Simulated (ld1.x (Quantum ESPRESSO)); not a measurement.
# A TM potential for protactinium, from input to tests

Do these settings give a usable potential? It is generated, then checked for transferability, scattering, ghosts and hardness.

Program: ld1.x (Quantum ESPRESSO) 7.5. Reference atom: PBE, scalar-relativistic, spherical and spin-unpolarised. All values are calculated.

## (1) The design

The settings as typed:

- element: protactinium (Pa, Z = 91)
- type: norm-conserving Troullier–Martins (Kleinman–Bylander form)
- frozen core: [Xe] 4f14 5d10
- valence charge: 13
- reference configuration: 5f2 6s2 6p6 6d1 7s0.5 7p0 (charge +1.5)
- partial waves: 6s (bound): rc 2.35 bohr; 6d (bound): rc 4.20 bohr; 5f (bound): rc 1.90 bohr; 6p (bound): rc 2.45 bohr
- occupied shells without a wave: 7s
- local potential: the p channel
- core correction: Bessel-smoothed model core inside 1.90 bohr

## (2) The generation run

Input file Pa.in:

```
 &input
   title='Pa', zed=91., rel=1, dft='PBE', iswitch=3,
   config='[Rn] 5f2 6d1 7s0.5 7p0',
   nld=4, rlderiv=4.55, eminld=-6.0, emaxld=5.0, deld=0.02
 /
 &inputp
   pseudotype=2, tm=.true., lloc=1,
   nlcc=.true., new_core_ps=.true., rcore=1.90,
   file_pseudopw='Pa.UPF', file_wfcaegen='ae.wfc', file_wfcncgen='nc.wfc', file_beta='beta', file_chi='chi'
 /
4
6S  1  0   2.00   0.00  2.35  2.35  0.0
6D  3  2   1.00   0.00  4.20  4.20  0.0
5F  4  3   2.00   0.00  1.90  1.90  0.0
6P  2  1   6.00   0.00  2.45  2.45  0.0
 &test
   configts(1)='5f2 6s2 6p6 6d1 7s0.5 7p0'
 /
```

The run is started by

```bash
$ ld1.x < Pa.in > Pa.out
```

Output in Pa.out (without the banner and most projector matrices):

```text
     Program LD1 v.7.5
     --------------------------- All-electron run ----------------------------

     Pa
     scalar relativistic calculation

     atomic number is 91.00
     dft =PBE   lsd =0 sic =0 latt =0  beta=0.20 tr2=1.0E-14
     Exchange-correlation= PBE
                           (   1   4   3   4   0   0   0)
     mesh =1291 r(mesh) = 100.90107 a.u. xmin = -7.00 dx = 0.01250
     1 Ry =  13.60569312 eV, c = 137.03599908

     n l     nl                  e(Ry)          e(Ha)          e(eV)
     1 0     1S 1( 2.00)     -8310.0547     -4155.0274   -113064.0547
     2 0     2S 1( 2.00)     -1547.7922      -773.8961    -21058.7851
     2 1     2P 1( 6.00)     -1289.8994      -644.9497    -17549.9749
     3 0     3S 1( 2.00)      -389.7760      -194.8880     -5303.1722
     3 1     3P 1( 6.00)      -318.0213      -159.0107     -4326.9003
     4 0     4S 1( 2.00)       -99.0821       -49.5411     -1348.0807
     4 1     4P 1( 6.00)       -75.6456       -37.8228     -1029.2110
     3 2     3D 1(10.00)      -254.9368      -127.4684     -3468.5917
     5 0     5S 1( 2.00)       -22.3384       -11.1692      -303.9299
     5 1     5P 1( 6.00)       -15.1553        -7.5776      -206.1981
     4 2     4D 1(10.00)       -51.7661       -25.8831      -704.3139
     6 0     6S 1( 2.00)        -4.0411        -2.0206       -54.9820
     5 2     5D 1(10.00)        -7.5253        -3.7627      -102.3870
     4 3     4F 1(14.00)       -26.3245       -13.1622      -358.1627
     6 1     6P 1( 6.00)        -2.3285        -1.1643       -31.6809
     5 3     5F 1( 2.00)        -0.8500        -0.4250       -11.5654
     6 2     6D 1( 1.00)        -0.7954        -0.3977       -10.8222
     7 0     7S 1( 0.50)        -0.8679        -0.4339       -11.8079
     7 1     7P 1( 0.00)        -0.5572        -0.2786        -7.5811

     final scf error:  3.5E-15 reached in  32 iterations

     Etot =  -54410.964348 Ry,  -27205.482174 Ha, -740298.883442 eV

     Ekin =   63785.992711 Ry,   31892.996356 Ha,  867852.642375 eV
     Encl = -137502.790327 Ry,  -68751.395164 Ha,-1870820.768749 eV
     Eh   =   20230.740873 Ry,   10115.370437 Ha,  275253.251970 eV
     Exc  =    -924.907605 Ry,    -462.453802 Ha,  -12584.009039 eV

     normalization and overlap integrals

     s(1S/1S) =  1.000000  <r> =   0.0139  <r2> =    0.0003  r(max) =   0.0082
     s(2S/2S) =  1.000000  <r> =   0.0582  <r2> =    0.0040  r(max) =   0.0492
     s(2P/2P) =  1.000000  <r> =   0.0541  <r2> =    0.0036  r(max) =   0.0419
     s(3S/3S) =  1.000000  <r> =   0.1502  <r2> =    0.0258  r(max) =   0.1390
     s(3P/3P) =  1.000000  <r> =   0.1543  <r2> =    0.0276  r(max) =   0.1407
     s(4S/4S) =  1.000000  <r> =   0.3258  <r2> =    0.1197  r(max) =   0.3093
     s(4P/4P) =  1.000000  <r> =   0.3506  <r2> =    0.1395  r(max) =   0.3293
     s(3D/3D) =  1.000000  <r> =   0.1403  <r2> =    0.0230  r(max) =   0.1152
     s(5S/5S) =  1.000000  <r> =   0.6818  <r2> =    0.5194  r(max) =   0.6467
     s(5P/5P) =  1.000000  <r> =   0.7680  <r2> =    0.6617  r(max) =   0.7147
     s(4D/4D) =  1.000000  <r> =   0.3642  <r2> =    0.1526  r(max) =   0.3334
     s(6S/6S) =  1.000000  <r> =   1.5089  <r2> =    2.5417  r(max) =   1.3863
     s(5D/5D) =  1.000000  <r> =   0.9067  <r2> =    0.9338  r(max) =   0.8201
     s(4F/4F) =  1.000000  <r> =   0.3622  <r2> =    0.1539  r(max) =   0.2906
     s(6P/6P) =  1.000000  <r> =   1.8545  <r2> =    3.8631  r(max) =   1.6514
     s(5F/5F) =  1.000000  <r> =   1.5579  <r2> =    3.0286  r(max) =   1.1070
     s(6D/6D) =  1.000000  <r> =   2.8996  <r2> =    9.6827  r(max) =   2.3730
     s(7S/7S) =  1.000000  <r> =   3.7073  <r2> =   15.3317  r(max) =   3.3256
     s(7P/7P) =  1.000000  <r> =   4.8183  <r2> =   25.8676  r(max) =   4.3238

     ------------------------ End of All-electron run ------------------------

     --------------------- Generating NC pseudopotential ---------------------

      Generating local pot.: lloc=1, matching radius rcloc =   2.4500

      Computing core charge for nlcc:

       r > 1.92 : true rho core
      Core charge pseudized with two Bessel functions
      Integrated core pseudo-charge :   4.91

      Wfc   6S  rcut= 2.373  Using Troullier-Martins method

      Wfc   6D  rcut= 4.217  Using Troullier-Martins method

      Wfc   5F  rcut= 1.895  Using Troullier-Martins method

     ------------------- End of pseudopotential generation -------------------

     [... the all-electron block is printed once more ...]


     Computing logarithmic derivative in   4.57410

       Warning: n=3, l=1 expected 1 nodes, found 0
       Setting wfc to zero for this iteration
       (This warning will only be printed once per wavefunction)

     Computing logarithmic derivative in   4.57410
     Computing the partial wave expansion
     R is outside the sphere for l=    0 j= 0.00
       no projector for channel:   1
     R is outside the sphere for l=    2 j= 0.00
     R is outside the sphere for l=    3 j= 0.00

     ---------------------- Testing the pseudopotential ----------------------

     Pa
     scalar relativistic calculation

     atomic number is 91.00   valence charge is 13.00
     dft =PBE   lsd =0 sic =0 latt =0  beta=0.20 tr2=1.0E-14
     mesh =1291 r(mesh) = 100.90107 xmin = -7.00 dx = 0.01250

     n l     nl             e AE (Ry)        e PS (Ry)    De AE-PS (Ry)
     4 3     5F   1( 2.00)       -0.85004       -0.85004       -0.00000
     1 0     6S   1( 2.00)       -4.04110       -4.04110       -0.00000
     2 1     6P   1( 6.00)       -2.32851       -2.32851        0.00000
     3 2     6D   1( 1.00)       -0.79541       -0.79541        0.00000
     2 0     7S   1( 0.50)       -0.86787       -0.96066        0.09279  !
     3 1     7P   1( 0.00)       -0.55720       -0.55720        0.00000

     eps = 8.6E-15  iter = 10

     Etot =  -54410.964348 Ry,  -27205.482174 Ha, -740298.883442 eV
     Etotps =   -91.748165 Ry,     -45.874082 Ha,   -1248.297373 eV

     Ekin =      32.816395 Ry,      16.408197 Ha,     446.489799 eV
     Encl =    -157.333141 Ry,     -78.666570 Ha,   -2140.626430 eV
     Ehrt =      63.630944 Ry,      31.815472 Ha,     865.743103 eV
     Ecxc =     -17.491939 Ry,      -8.745969 Ha,    -237.989949 eV
     (Ecc =      -5.286862 Ry,      -2.643431 Ha,     -71.931416 eV)
     Epseu=     -13.370425 Ry,      -6.685212 Ha,    -181.913896 eV

     ---------------------- End of pseudopotential test ----------------------
```

Wall time 2.2 s (1 thread, shared host). (Generation and the later configuration tests together.)

Partial waves on a coarse radial grid (AE all-electron, PS pseudo):

```csv
r (bohr),5f AE,5f PS
0.210,-0.3909,0.0107
0.420,-0.0799,0.1319
0.630,0.4473,0.4306
0.840,0.7446,0.7428
1.050,0.8398,0.8822
1.260,0.8261,0.8581
1.470,0.7642,0.7730
1.680,0.6846,0.6851
1.890,0.6023,0.6023
2.100,0.5241,0.5241
2.310,0.4533,0.4533
2.520,0.3906,0.3906
2.730,0.3360,0.3360
2.940,0.2888,0.2888
3.150,0.2481,0.2481
3.360,0.2131,0.2131
3.570,0.1830,0.1830
3.780,0.1572,0.1572
3.990,0.1349,0.1349
4.200,0.1158,0.1158
4.410,0.0994,0.0994
4.620,0.0852,0.0852
4.830,0.0730,0.0730
5.040,0.0626,0.0626
5.250,0.0536,0.0536
5.460,0.0459,0.0459
```

(Part 1 of 2 ends here.)
